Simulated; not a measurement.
# SrTlF3: one candidate of a structure search, part 4 of 4

Aim: relax a trial structure of SrTlF3 and see where it ends.

DFT PBE, scalar-relativistic, plane waves, PAW. The steps go on from the part before.

## Step 5: A further run, with the input changed

Input file input.yaml:

```yaml
crystal:
  lattice:
    - [4.1140217932, 0.0, 0.0]
    - [-2.0570108966, 3.5628473846, 0.0]
    - [0.0, 0.0, 8.4526376199]
  atoms:
    - { symbol: Sr, position: [0.6666666667, 0.3333333333, 0.5] }
    - { symbol: Tl, position: [0.0, 0.0, 0.0] }
    - { symbol: F, position: [0.6666666667, 0.3333333333, 0.0] }
    - { symbol: F, position: [0.0, 0.0, 0.3579925571] }
    - { symbol: F, position: [0.0, 0.0, 0.6420074429] }
basis:
  ecutwfc: 420
kpoints:
  mp_grid: { grid: [12, 12, 4] }
hamiltonian:
  xc: pbe
scf:
  occupations: { method: gaussian, width: 2.0 }
  max_iter: 60
output:
  forces: true
  eigenvalues: true
  stress: true
```

Started as:

```sh
dft run input.yaml --threads 1 --pin off --max-ram 2560MiB --backend cpu --events-out ev --progress --plain --runs-dir out
```

What it wrote, cut to the lines that bear on the results:

```text
Warning: RAYON_NUM_THREADS=1 ignored (pool sized by the plan → 1); use --threads N
band count auto-derived: 38 (N_el = 44.0; filled up to band 22; 27 by the electrons, moments and atoms)
[...]
Pseudopotentials: kind: paw
Pseudopotential: Sr, paw, valence charge 10, recommended cutoff 420 eV (normal), Sr.paw
Pseudopotential: Tl, paw, valence charge 13, recommended cutoff 420 eV (normal), Tl.paw
[...]
  atom   2  Tl    -0.00000000     0.00000000     0.00000000
  atom   3  F      0.00000000    -0.00000000     0.00000000
  atom   4  F      0.00000000     0.00000000    -0.29538406
  atom   5  F      0.00000000     0.00000000     0.29538406
[...]
--- Stress (GPa, compression-positive) ---
       -0.487433       0.000000      -0.000000
       -0.000000      -0.487433      -0.000000
       -0.000000      -0.000000       0.122547
  P = ⅓ Tr σ = -0.2841 GPa (-2.841 kbar)
--- Band table (eV; the first three rows and the last of 57) ---
[...]
```

Run time: 16 s. Hardware: 1 thread of Intel Xeon 6975P-C (Granite Rapids), shared host; peak memory 0.53 GiB.

## Step 6: Can this result be trusted?

The run converged and reported no error. That alone doesn't make the input a sound one.

The suspect setting: scf.occupations.width is 2.0. Occupations are smeared over electronvolts, wider than many features of the bands.

The way back: set scf.occupations.width to 0.02.

| run | ending | energy change | pressure (GPa) | gap (eV) | force (eV/Å) | cycles | time |
| --- | --- | --- | --- | --- | --- | --- | --- |
| step 4 | converged | 0 | 0.0 | 0.85 | 0.00 | - | 71 s |
| altered | converged | +40.1 meV/atom (σ→0) | -0.3 | 1.78 | 0.30 | 9 | 16 s |

Changing the smearing moves the energy by +40.1 meV/atom (σ→0 values), and the gap on the mesh goes from 0.85 to 1.78 eV and the largest force goes from 0.00 to 0.30 eV/Å.

## Step 7: Summary of results

This closing draws on all 4 parts. Changes of volume or cell count from the first structure of part 1.

| quantity | value |
| --- | --- |
| symmetry at the end (tolerance 0.02 Å) | space group P-6m2 (No. 187) |
| conventional cell | a = 4.114 Å, b = 4.114 Å, c = 8.453 Å, α = 90.00°, β = 90.00°, γ = 120.00° |
| volume | 24.78 Å³/atom |
| energy over the elements (uncorrected; H, N, O, F and Cl as molecules) | -2.63 eV/atom |
| gap on the mesh | 0.85 eV |

What this shows: The space group P-6m2 (No. 187) is kept, and the volume per atom grows by 11.1 % from the first guess. It lies below the elements, which doesn't yet make it stable: competing phases were not computed in this session. No finished test with a distortion of lower symmetry is shown, so the end may be a saddle point. Spin-orbit coupling is left out, which matters for the bands of Tl. Where forces pass 15 eV/Å atoms stand far too close, the PAW spheres overlap strongly and those numbers are rough.
